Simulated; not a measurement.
# InSb3: candidate structures

Aim: relax 2 candidate structures of InSb3 by the same steps and rank them by energy.

Method: DFT r2SCAN, scalar-relativistic, plane waves, PAW.

1 further run of the same task is left out (it didn't finish).

## (1) The starting structure

The structure is cubic, space group Fm-3m (No. 225). Conventional cell: a = 7.589 Å, b = 7.589 Å, c = 7.589 Å, α = 90.00°, β = 90.00°, γ = 90.00°. Around In (site symmetry m-3m) lie 8 Sb at 3.29 Å. Around Sb (site symmetry -43m) lie 4 In at 3.29 Å and 4 Sb at 3.29 Å. Sb (site symmetry m-3m) is surrounded by 8 Sb at 3.29 Å.

Coordinates:

```xyz
4
Lattice="0.0000 3.7946 3.7946 3.7946 0.0000 3.7946 3.7946 3.7946 0.0000" Properties=species:S:1:pos:R:3 pbc="T T T"
In    0.0000    0.0000    0.0000
Sb    1.8973    1.8973    1.8973
Sb    5.6918    5.6918    5.6918
Sb    3.7946    3.7946    3.7946
```

This is candidate A: structure listed in a database for this formula (Fm-3m, No. 225).

## (2) A first look at the start (candidate A)

File input.yaml:

```yaml
crystal:
  lattice:
    - [0.0, 3.794555, 3.794555]
    - [3.794555, 0.0, 3.794555]
    - [3.794555, 3.794555, 0.0]
  atoms:
    - { symbol: In, position: [0.0, 0.0, 0.0] }
    - { symbol: Sb, position: [0.25, 0.25, 0.25] }
    - { symbol: Sb, position: [0.75, 0.75, 0.75] }
    - { symbol: Sb, position: [0.5, 0.5, 0.5] }
basis:
  ecutwfc: 500
kpoints:
  mp_grid: { grid: [4, 4, 4] }
hamiltonian:
  xc: r2scan
scf:
  occupations: { method: gaussian, width: 0.1 }
  lower_state_search: "off"
output:
  forces: true
  stress: true
  eigenvalues: true
```

Launch:

```
$ dft run input.yaml --threads 1 --pin off --max-ram 2560MiB --backend cpu --events-out ev --progress --plain --runs-dir out
```

The log of the run, shortened:

```text
Warning: RAYON_NUM_THREADS=1 ignored (pool sized by the plan → 1); use --threads N
[...]
Pseudopotentials: kind: paw
Pseudopotential: In, paw, valence charge 13, recommended cutoff 500 eV (meta_gga), In.paw
Pseudopotential: Sb, paw, valence charge 15, recommended cutoff 500 eV (meta_gga), Sb.paw
Functional definition: r2SCAN
[...]
Crystal: 4 atoms, lattice volume = 109.273 Å³
Basis set: ecut = 500 eV, 2733 PW (Γ), exchange–correlation on 160×160×160 points (64 copies of the dense FFT grid, shifted against one another)
Bands: 35, of which v1, the nominal top of the filled ones, is band 29 counted from 1 (28 counted from 0)
Symmetry: 48 space group operations
Space group: Fm-3m (ITA 225), of the structure as read, at distance tolerance 4.8e-5 Å
k-points: 8 of 64
[...]
SCF iter   1: F=-25107.956095 eV  HF=-25107.928756 eV  |F-HF|=2.73e-2  |Δ(HF+E_count)|=         —  Δρ=7.04e-3  dr2=3.06e-2  dr2_τ=1.93e-3  ethr=1.77e-3  ⟨swp⟩=9.1  Hψ=1295  notcnv=0
[...]
SCF iter   7: F=-25107.967075 eV  HF=-25107.967075 eV  |F-HF|=4.05e-8  |Δ(HF+E_count)|=   3.77e-7  Δρ=7.53e-6  dr2=8.85e-8  dr2_τ=6.45e-10  ethr=1.72e-10  ⟨swp⟩=9.4  Hψ=1188  notcnv=0
[...]
SCF converged after 7 iterations
Free energy (F): -25107.967075 eV
[...]
E sigma→0 (E₀):  -25107.943391 eV
Entropy (-TS):   -0.047367 eV (-11.842 meV/atom)
Fermi energy:    10.865218 eV
[...]
--- Forces (eV/Å), atoms counted from 1 ---
  atom   1  In    -0.00000000     0.00000000    -0.00000000
  atom   2  Sb    -0.00000000    -0.00000000    -0.00000000
  atom   3  Sb    -0.00000000    -0.00000000     0.00000000
  atom   4  Sb     0.00000000    -0.00000000     0.00000000
[...]
--- Stress (GPa, compression-positive) ---
       -1.970259       0.000000      -0.000000
        0.000000      -1.970259       0.000000
        0.000000       0.000000      -1.970259
  P = ⅓ Tr σ = -1.9703 GPa (-19.703 kbar)
--- Band table (eV; the first three rows and the last of 8) ---
[...]
```

Wall time 5.1 s (1 thread of Intel Xeon 6975P-C (Granite Rapids), shared host); peak memory 0.65 GiB.

Read-out: pressure -2.0 GPa, largest force 0.00 eV/Å, gap on this mesh none (metal). The gap decides the next run's mesh: 10×10×10 points.

## (3) The relaxation (candidate A)

input.yaml, as its differences from that of step 2:

```diff
@@ -13,3 +13,3 @@
 kpoints:
-  mp_grid: { grid: [4, 4, 4] }
+  mp_grid: { grid: [10, 10, 10] }
 hamiltonian:
@@ -18,3 +18,2 @@
   occupations: { method: gaussian, width: 0.1 }
-  lower_state_search: "off"
 output:
@@ -23 +22,6 @@
   eigenvalues: true
+relax:
+  adjacent_minimum: "off"
+  f_tol: 0.01
+  max_steps: 80
+  cell: { stress_tol: 0.05 }
```

Launch:

```
$ dft run input.yaml --threads 1 --pin off --max-ram 2560MiB --backend cpu --events-out ev --progress --plain --runs-dir out
```

The log of the run:

```text
Warning: RAYON_NUM_THREADS=1 ignored (pool sized by the plan → 1); use --threads N
Engine: dft, x86_64-unknown-linux-gnu
[... 4 set-up lines as earlier in the session ...]
  parameter k0 = 0.174
  parameter k1 = 0.065
  parameter a1 = 4.9479
  exchange = r2scan_x(k0 = k0, k1 = k1, a1 = a1)
  correlation = r2scan_c
Crystal: 4 atoms, lattice volume = 109.273 Å³
Basis set: ecut = 500 eV, 2733 PW (Γ), exchange–correlation on 160×160×160 points (64 copies of the dense FFT grid, shifted against one another)
Bands: 35, of which v1, the nominal top of the filled ones, is band 29 counted from 1 (28 counted from 0)
[... 2 set-up lines as earlier in the session ...]
k-points: 47 of 1000
Non-local potential: In, projectors of the file, l = 0: 2, l = 1: 2, l = 2: 2, l = 3: 2
Non-local potential: Sb, projectors of the file, l = 0: 2, l = 1: 2, l = 2: 2, l = 3: 2
PAW form: soft (Blöchl's): semilocal exchange-correlation on the pseudo side does not see the compensation charge
PAW frozen core: In, regenerated for the run's functional (the file was generated under x = pbe(κ = 0.804, μ = 0.2195149727645171), c = pbe(β = 0.06672455060314922))
PAW frozen core: Sb, regenerated for the run's functional (the file was generated under x = pbe(κ = 0.804, μ = 0.2195149727645171), c = pbe(β = 0.06672455060314922))
PAW one-centre angular grid: In, 590 points (default); XC on 289 of its mesh's 2783 points in the sphere
PAW one-centre angular grid: Sb, 590 points (default); XC on 160 Gauss nodes
Initial density: superposition of atomic densities (neutral atoms: chi_scale 0, normalization atom), corrected by the library's trained network
Initial wavefunctions: pseudopotential atomic-orbital guess
Functional: x = r2scan, c = r2scan; τ floored in thin density (d = 2e-4 eV/Å³)
SCF iter   1: F=—  HF=-25108.138977 eV  |F-HF|=—  |Δ(HF+E_count)|=         —  Δρ=5.73e-3  dr2=1.66e-2  dr2_τ=1.54e-3  ethr=1.77e-3  ⟨swp⟩=10.1  Hψ=7763  notcnv=0
preconditioner: auto → Kerker (q_TF=auto, 2.455 Å⁻¹)  [metal: Δε(μ)=0.085 eV  Ē_g=11.390 eV  σ=0.100 eV  W_gap=0.45  n_scr=26 (ndim 8)  ℏωp=18.8 eV  f_vac=0.000  D(μ)=2.07/eV (n_scr^D=14)]
SCF iter   2: F=—  HF=-25108.171877 eV  |F-HF|=—  |Δ(HF+E_count)|=   3.29e-2  Δρ=2.89e-3  dr2=5.16e-3  dr2_τ=1.28e-4  ethr=2.86e-5  ⟨swp⟩=2.0  Hψ=2901  notcnv=0  defer=58
SCF iter   3: F=—  HF=-25108.174578 eV  |F-HF|=—  |Δ(HF+E_count)|=   2.70e-3  Δρ=8.24e-4  dr2=6.17e-4  dr2_τ=1.94e-5  ethr=8.90e-6  ⟨swp⟩=2.0  Hψ=2021  notcnv=0  defer=58
SCF iter   4: F=—  HF=-25108.174956 eV  |F-HF|=—  |Δ(HF+E_count)|=   3.78e-4  Δρ=2.35e-4  dr2=5.80e-5  dr2_τ=9.89e-7  ethr=1.06e-6  ⟨swp⟩=2.0  Hψ=2257  notcnv=0  defer=58
SCF iter   5: F=—  HF=-25108.174973 eV  |F-HF|=—  |Δ(HF+E_count)|=   1.62e-5  Δρ=6.27e-5  dr2=7.10e-6  dr2_τ=5.79e-8  ethr=1.00e-7  ⟨swp⟩=2.2  Hψ=2400  notcnv=0  defer=58
SCF iter   6: F=—  HF=-25108.174979 eV  |F-HF|=—  |Δ(HF+E_count)|=   5.99e-6  Δρ=1.42e-5  dr2=2.32e-7  dr2_τ=3.16e-9  ethr=1.22e-8  ⟨swp⟩=2.0  Hψ=2139  notcnv=0  defer=58
SCF iter   7: F=-25108.174979 eV  HF=-25108.174979 eV  |F-HF|=3.82e-9  |Δ(HF+E_count)|=   1.42e-7  Δρ=5.05e-6  dr2=3.08e-8  dr2_τ=6.10e-10  ethr=1.72e-10  ⟨swp⟩=9.5  Hψ=7184  notcnv=0
SCF 1 converged in 7 iterations: F = -25108.174979 eV  dr2 = 3.08e-8
relax step   1: F+E_penalty+E_count = -25108.17497872 eV  Δ(F+E_penalty+E_count) = +0.000e0 eV  max|allowed force component| = 2.891e-18 eV/Å  Δτ_max = 0.0000 Å  P = -0.954 GPa  Ω = 109.273 Å³  (7 SCF iters, dr2 threshold 1.00e-7 eV, accepted)
Crystal: 4 atoms, lattice volume = 106.660 Å³
Initial density: handed on by an earlier stage of this run
Initial wavefunctions: those handed on with the density
iter 1 solved again at ethr=1.12e-6 eV; its pass at ethr=3.10e-3 eV (dr2=6.52e-4 eV) is discarded
SCF iter   1: F=—  HF=-25108.156661 eV  |F-HF|=—  |Δ(HF+E_count)|=         —  Δρ=4.92e-4  dr2=7.28e-4  dr2_τ=7.54e-3  ethr=1.12e-6  ⟨swp⟩=2.6  Hψ=9591  notcnv=0
preconditioner: auto → Kerker (q_TF=auto, 2.465 Å⁻¹)  [metal: Δε(μ)=0.054 eV  Ē_g=11.467 eV  σ=0.100 eV  W_gap=0.29  n_scr=26 (ndim 8)  ℏωp=19.0 eV  f_vac=0.000  D(μ)=1.86/eV (n_scr^D=14)]
SCF iter   2: F=—  HF=-25108.180102 eV  |F-HF|=—  |Δ(HF+E_count)|=   2.34e-2  Δρ=2.84e-4  dr2=5.60e-5  dr2_τ=4.05e-6  ethr=1.12e-6  ⟨swp⟩=2.6  Hψ=2968  notcnv=0
SCF iter   3: F=—  HF=-25108.180159 eV  |F-HF|=—  |Δ(HF+E_count)|=   5.74e-5  Δρ=1.89e-4  dr2=2.60e-5  dr2_τ=4.01e-7  ethr=9.66e-8  ⟨swp⟩=2.0  Hψ=2082  notcnv=0
SCF iter   4: F=—  HF=-25108.180185 eV  |F-HF|=—  |Δ(HF+E_count)|=   2.62e-5  Δρ=4.74e-5  dr2=2.29e-6  dr2_τ=3.15e-8  ethr=4.49e-8  ⟨swp⟩=2.0  Hψ=2080  notcnv=0
SCF iter   5: F=-25108.180188 eV  HF=-25108.180188 eV  |F-HF|=8.05e-8  |Δ(HF+E_count)|=   2.85e-6  Δρ=1.04e-5  dr2=1.48e-7  dr2_τ=1.24e-9  ethr=6.90e-10  ⟨swp⟩=7.9  Hψ=7241  notcnv=0
SCF 2 converged in 5 iterations: F = -25108.180188 eV  dr2 = 1.48e-7
relax step   2: F+E_penalty+E_count = -25108.18018835 eV  Δ(F+E_penalty+E_count) = -5.210e-3 eV  max|allowed force component| = 2.891e-17 eV/Å  Δτ_max = 0.0000 Å  P = +0.367 GPa  Ω = 106.660 Å³  energy of the carried Pulay correction = +1.762e-4 eV  (5 SCF iters, dr2 threshold 4.00e-7 eV, accepted)
Crystal: 4 atoms, lattice volume = 107.373 Å³
iter 1 solved again at ethr=1.89e-7 eV; its pass at ethr=3.10e-3 eV (dr2=1.10e-4 eV) is discarded
SCF iter   1: F=—  HF=-25108.179009 eV  |F-HF|=—  |Δ(HF+E_count)|=         —  Δρ=1.36e-4  dr2=5.51e-5  dr2_τ=5.82e-4  ethr=1.89e-7  ⟨swp⟩=3.0  Hψ=8634  notcnv=0
preconditioner: auto → Kerker (q_TF=auto, 2.462 Å⁻¹)  [metal: Δε(μ)=0.052 eV  Ē_g=11.419 eV  σ=0.100 eV  W_gap=0.29  n_scr=26 (ndim 8)  ℏωp=19.0 eV  f_vac=0.000  D(μ)=1.99/eV (n_scr^D=14)]
SCF iter   2: F=—  HF=-25108.180919 eV  |F-HF|=—  |Δ(HF+E_count)|=   1.91e-3  Δρ=7.91e-5  dr2=4.20e-6  dr2_τ=3.13e-7  ethr=9.50e-8  ⟨swp⟩=2.5  Hψ=2931  notcnv=0
SCF iter   3: F=—  HF=-25108.180923 eV  |F-HF|=—  |Δ(HF+E_count)|=   3.42e-6  Δρ=5.12e-5  dr2=1.81e-6  dr2_τ=3.23e-8  ethr=5.80e-10  ⟨swp⟩=8.2  Hψ=7962  notcnv=0
SCF iter   4: F=-25108.180924 eV  HF=-25108.180924 eV  |F-HF|=5.67e-8  |Δ(HF+E_count)|=   1.59e-6  Δρ=7.40e-6  dr2=5.37e-8  dr2_τ=9.66e-10  ethr=5.80e-10  ⟨swp⟩=3.5  Hψ=5974  notcnv=0
SCF 3 converged in 4 iterations: F = -25108.180924 eV  dr2 = 5.37e-8
relax step   3: F+E_penalty+E_count = -25108.18092440 eV  Δ(F+E_penalty+E_count) = -7.361e-4 eV  max|allowed force component| = 5.609e-17 eV/Å  Δτ_max = 0.0000 Å  P = -0.012 GPa  Ω = 107.373 Å³  energy of the carried Pulay correction = +1.277e-4 eV  (4 SCF iters, dr2 threshold 3.37e-7 eV, accepted)
Initial wavefunctions: pseudopotential atomic-orbital guess (no wavefunctions were taken with the density)
iter 1 solved again at ethr=4.14e-7 eV; its pass at ethr=3.10e-3 eV (dr2=2.40e-4 eV) is discarded
SCF iter   1: F=—  HF=-25108.180804 eV  |F-HF|=—  |Δ(HF+E_count)|=         —  Δρ=1.19e-5  dr2=6.68e-8  dr2_τ=1.01e-7  ethr=4.14e-7  ⟨swp⟩=3.0  Hψ=11756  notcnv=0
eigensolver tolerance schedule: the retry pair's looser diagonalisation over-reported the residual by 3592.79 of it (diagonalisation noise at 0.92 of the residual, at the tolerance the schedule requests for it); recorded, not acted on — ethr = c·dr2/N_el stays at c = 1.0e-1
preconditioner: auto → Kerker (q_TF=auto, 2.462 Å⁻¹)  [metal: Δε(μ)=0.055 eV  Ē_g=11.423 eV  σ=0.100 eV  W_gap=0.30  n_scr=26 (ndim 8)  ℏωp=19.0 eV  f_vac=0.000  D(μ)=1.97/eV (n_scr^D=14)]
SCF iter   2: F=—  HF=-25108.180803 eV  |F-HF|=—  |Δ(HF+E_count)|=   9.37e-7  Δρ=7.39e-6  dr2=3.09e-8  dr2_τ=2.04e-9  ethr=1.15e-10  ⟨swp⟩=2.7  Hψ=3161  notcnv=0
SCF iter   3: F=—  HF=-25108.180803 eV  |F-HF|=—  |Δ(HF+E_count)|=   4.93e-8  Δρ=2.02e-6  dr2=4.34e-9  dr2_τ=2.59e-10  ethr=5.33e-11  ⟨swp⟩=2.0  Hψ=2316  notcnv=0
SCF iter   4: F=—  HF=-25108.180803 eV  |F-HF|=—  |Δ(HF+E_count)|=   3.20e-9  Δρ=9.04e-7  dr2=9.40e-10  dr2_τ=1.29e-11  ethr=7.49e-12  ⟨swp⟩=2.7  Hψ=2730  notcnv=0
SCF iter   5: F=-25108.180803 eV  HF=-25108.180803 eV  |F-HF|=2.91e-11  |Δ(HF+E_count)|=   1.00e-9  Δρ=1.57e-7  dr2=2.21e-11  dr2_τ=1.28e-12  ethr=1.00e-12  ⟨swp⟩=4.2  Hψ=7198  notcnv=0
SCF 4 converged in 5 iterations: F = -25108.180803 eV  dr2 = 2.21e-11
relax step   4: F+E_penalty+E_count = -25108.18080291 eV  Δ(F+E_penalty+E_count) = +1.215e-4 eV  max|allowed force component| = 5.580e-17 eV/Å  Δτ_max = 0.0000 Å  P = -0.013 GPa  Ω = 107.373 Å³  stress off target by 1.26e-2 GPa  SCF on the basis re-selected at this cell (its energy is not comparable with the rows above)  (5 SCF iters)
basis re-selected at this cell: Δ(F+E_penalty+E_count) = +1.215e-4 eV, ΔP = -0.001 GPa vs the last step (what re-selecting the basis moved, of the pressure what is left beyond the Pulay correction that the steps carried, after the strain that the cell walked since its last selection, with what the two solves' SCF thresholds leave and, on support functions, any second-order correction that the steps lacked; it is no measure of the basis error at this ecutwfc). This SCF's stress stands 1.26e-2 GPa from its target on what of the cell is left free (relax.cell.stress_tol is 5.00e-2 GPa) and its largest allowed force component is 5.58e-17 eV/Å (relax.f_tol is 1.00e-2 eV/Å): within both
SCF converged after 5 iterations
Free energy (F): -25108.180803 eV
Harris-Foulkes:  -25108.180803 eV  (|F-HF|=2.91e-11)
Internal energy: -25108.170949 eV  (E = F + TS)
E sigma→0 (E₀):  -25108.175876 eV
Entropy (-TS):   -0.009854 eV (-2.464 meV/atom)
Fermi energy:    11.162026 eV
--- Per-component energies (eV) ---
  E_band       = -500.148953
  E_kinetic    = 858.499050
  E_local      = -5405.122665  (includes V_loc(G=0)·N_el)
  E_nonlocal   = 1453.970298
  E_hartree    = 2401.838845
  E_xc         = -582.910477
  E_vxc        = -415.254838  (∫ρ·V_xc dr)
  E_paw        = -17985.120055  (= ΣΔE_a)
  E_vpaw       = -1824.408797  (= ΣTr[D̂ρ^β])
  E_aug_tail   = 0.000006  (compensation charges beyond the density's cutoff)
  E_vtau       = 28.490115  (kinetic-family band-sum trace: ∫τ·v_τ [+ j·A + Jᵃ·Aᵃ] dr)
  E_ewald      = -5851.809607
  E_core_change = 2.483657  (= ΣΔE_core)
  E_smearing   = -0.009854  (= −TS)
  E_closure    = 0.000000  (closes the sum)
  Σ components = -25108.180803   (vs F -25108.180803, Δ=0.00e0)
--- Forces (eV/Å), atoms counted from 1 ---
  atom   1  In    -0.00000000     0.00000000     0.00000000
  atom   2  Sb    -0.00000000    -0.00000000    -0.00000000
  atom   3  Sb     0.00000000     0.00000000     0.00000000
  atom   4  Sb     0.00000000    -0.00000000    -0.00000000
  max |Σ_I F_I| component: 4.63e-18 eV/Å
--- Stress (GPa, compression-positive) ---
       -0.012595      -0.000000      -0.000000
       -0.000000      -0.012595       0.000000
       -0.000000       0.000000      -0.012595
  P = ⅓ Tr σ = -0.0126 GPa (-0.126 kbar)
--- Band table (eV; the first three rows and the last of 47) ---
  k-point 0: bands = ["-19.0074", "-19.0074", "-19.0074", "-19.0022", "-19.0022", "-18.8388", "-18.8388", "-18.8378", "-18.8378", "-18.8378", "-18.8148", "-18.8148", "-18.8148", "-18.8090", "-18.8090", "-4.0196", "-4.0196", "-4.0196", "-3.9845", "-3.9845", "-1.7749", "3.1247", "4.3278", "8.4953", "8.4953", "8.4953", "8.5951", "8.5951", "8.5951", "9.0388", "10.4025", "10.4025", "10.4025", "15.0118", "15.0118"]
  k-point 1: bands = ["-19.0078", "-19.0078", "-19.0072", "-19.0019", "-19.0019", "-18.8386", "-18.8386", "-18.8369", "-18.8369", "-18.8366", "-18.8162", "-18.8151", "-18.8151", "-18.8097", "-18.8097", "-4.0211", "-4.0189", "-4.0189", "-3.9847", "-3.9847", "-1.6952", "3.0232", "4.1474", "7.8155", "8.1154", "8.1154", "8.5008", "8.9423", "8.9423", "9.6952", "10.4265", "10.4265", "11.2908", "15.3255", "15.3255"]
  k-point 2: bands = ["-19.0088", "-19.0088", "-19.0066", "-19.0010", "-19.0010", "-18.8373", "-18.8373", "-18.8351", "-18.8351", "-18.8335", "-18.8201", "-18.8162", "-18.8162", "-18.8115", "-18.8115", "-4.0255", "-4.0171", "-4.0171", "-3.9852", "-3.9852", "-1.4573", "2.6685", "3.7414", "7.2358", "7.7878", "7.7878", "8.3394", "8.9929", "8.9929", "10.7783", "10.7783", "11.0917", "12.7934", "16.1475", "16.1475"]
  k-point 46: bands = ["-19.0131", "-19.0092", "-19.0052", "-18.9989", "-18.9974", "-18.8378", "-18.8352", "-18.8341", "-18.8329", "-18.8271", "-18.8240", "-18.8200", "-18.8178", "-18.8149", "-18.8112", "-4.0342", "-4.0211", "-4.0053", "-3.9953", "-3.9847", "0.9860", "1.0172", "1.4409", "4.1682", "7.3093", "8.0109", "8.7636", "9.6385", "12.2758", "12.6106", "13.2564", "13.2944", "14.7921", "15.5647", "15.8375"]
--- Relaxed structure (3 steps of the walk, 3 accepted, 1 SCFs on fresh bases) ---
  F+E_penalty+E_count = -25108.18080291 eV   max|allowed force component| = 5.580e-17 eV/Å   (the final SCF, on the basis selected at the relaxed cell)
  cell:  # Å, volume = 107.3729 Å³
    - [-1.4012273090462873e-34, 3.772433468378712, 3.772433468378712]
    - [3.772433468378712, -3.4393761222045238e-34, 3.772433468378712]
    - [3.772433468378712, 3.772433468378712, -2.292917414803016e-34]
  atoms:
    - { symbol: In, position: [-1.547270352098481e-35, 4.7830727915911394e-36, 2.8458870063957645e-35] }
    - { symbol: Sb, position: [0.24999999999999997, 0.24999999999999997, 0.24999999999999997] }
    - { symbol: Sb, position: [0.75, 0.75, 0.75] }
    - { symbol: Sb, position: [0.49999999999999994, 0.49999999999999994, 0.49999999999999994] }
```

Wall time 68 s (1 thread of Intel Xeon 6975P-C (Granite Rapids), shared host); peak memory 0.78 GiB.

The steps of the relaxation:

| step | energy from step 1 (eV/cell) | largest force component (eV/Å) | pressure (GPa) | volume (Å³) |
| --- | --- | --- | --- | --- |
| 1 | 0.0000 | 0.0000 | -0.95 | 109.27 |
| 2 | -0.0052 | 0.0000 | 0.37 | 106.66 |
| 3 | -0.0059 | 0.0000 | -0.01 | 107.37 |
| 4 | -0.0058 | 0.0000 | -0.01 | 107.37 |

Step 1 is the start. Step 4 repeats the geometry before it on a plane-wave basis chosen anew for that cell, so its energy need not be comparable with the rows above.

Lengths and angles in the start's conventional setting:

|  | before | after | change |
| --- | --- | --- | --- |
| a (Å) | 7.589 | 7.545 | -0.6 % |
| b (Å) | 7.589 | 7.545 | -0.6 % |
| c (Å) | 7.589 | 7.545 | -0.6 % |
| volume (Å³/atom) | 27.32 | 26.84 | -1.7 % |
| shortest distance (Å) | 3.286 | 3.267 | -0.6 % |
| space group (0.01 Å) | Fm-3m | Fm-3m | same |

Forces and stress were held to the start's 48 operations: a distortion of lower symmetry was not tested.

## (4) Candidate B: structure listed in a database for this formula (Pm-3m, No. 221)

It takes space group Pm-3m (No. 221, cubic). Conventional cell: a = 4.806 Å, b = 4.806 Å, c = 4.806 Å, α = 90.00°, β = 90.00°, γ = 90.00°. In (site symmetry m-3m) has 12 Sb at 3.40 Å as nearest neighbours. Sb (site symmetry 4/mmm) is surrounded by 4 In at 3.40 Å and 8 Sb at 3.40 Å.

```
CELL_PARAMETERS angstrom
4.80637 0.00000 0.00000
0.00000 4.80637 0.00000
0.00000 0.00000 4.80637
ATOMIC_POSITIONS crystal
In 0.00000 0.00000 0.00000
Sb 0.50000 0.00000 0.50000
Sb 0.00000 0.50000 0.50000
Sb 0.50000 0.50000 0.00000
```

## (5) Probe: one point at the start (candidate B)

File input.yaml:

```yaml
crystal:
  lattice:
    - [4.806367, 0.0, 0.0]
    - [0.0, 4.806367, 0.0]
    - [0.0, 0.0, 4.806367]
  atoms:
    - { symbol: In, position: [0.0, 0.0, 0.0] }
    - { symbol: Sb, position: [0.5, 0.0, 0.5] }
    - { symbol: Sb, position: [0.0, 0.5, 0.5] }
    - { symbol: Sb, position: [0.5, 0.5, 0.0] }
basis:
  ecutwfc: 500
kpoints:
  mp_grid: { grid: [4, 4, 4] }
hamiltonian:
  xc: r2scan
scf:
  occupations: { method: gaussian, width: 0.1 }
  lower_state_search: "off"
output:
  forces: true
  stress: true
  eigenvalues: true
```

Launch:

```
$ dft run input.yaml --threads 1 --pin off --max-ram 2560MiB --backend cpu --events-out ev --progress --plain --runs-dir out
```

The log of the run, shortened:

```text
[...]
SCF converged after 6 iterations
Free energy (F): -25108.063751 eV
[...]
E sigma→0 (E₀):  -25108.055345 eV
Entropy (-TS):   -0.016813 eV (-4.203 meV/atom)
Fermi energy:    10.518153 eV
[...]
--- Forces (eV/Å), atoms counted from 1 ---
  atom   1  In    -0.00000000     0.00000000    -0.00000000
  atom   2  Sb     0.00000000    -0.00000000    -0.00000000
  atom   3  Sb     0.00000000     0.00000000     0.00000000
  atom   4  Sb     0.00000000    -0.00000000     0.00000000
[...]
--- Stress (GPa, compression-positive) ---
       -0.312760       0.000000       0.000000
       -0.000000      -0.312760       0.000000
        0.000000       0.000000      -0.312760
  P = ⅓ Tr σ = -0.3128 GPa (-3.128 kbar)
--- Band table (eV; the first three rows and the last of 10) ---
[...]
```

Wall time 6.4 s (1 thread of Intel Xeon 6975P-C (Granite Rapids), shared host); peak memory 0.6 GiB.

The probe gives pressure -0.3 GPa, largest force 0.00 eV/Å, gap on this mesh none (metal). The gap decides the next run's mesh: 10×10×10 points.

[end of part 1 of 2]
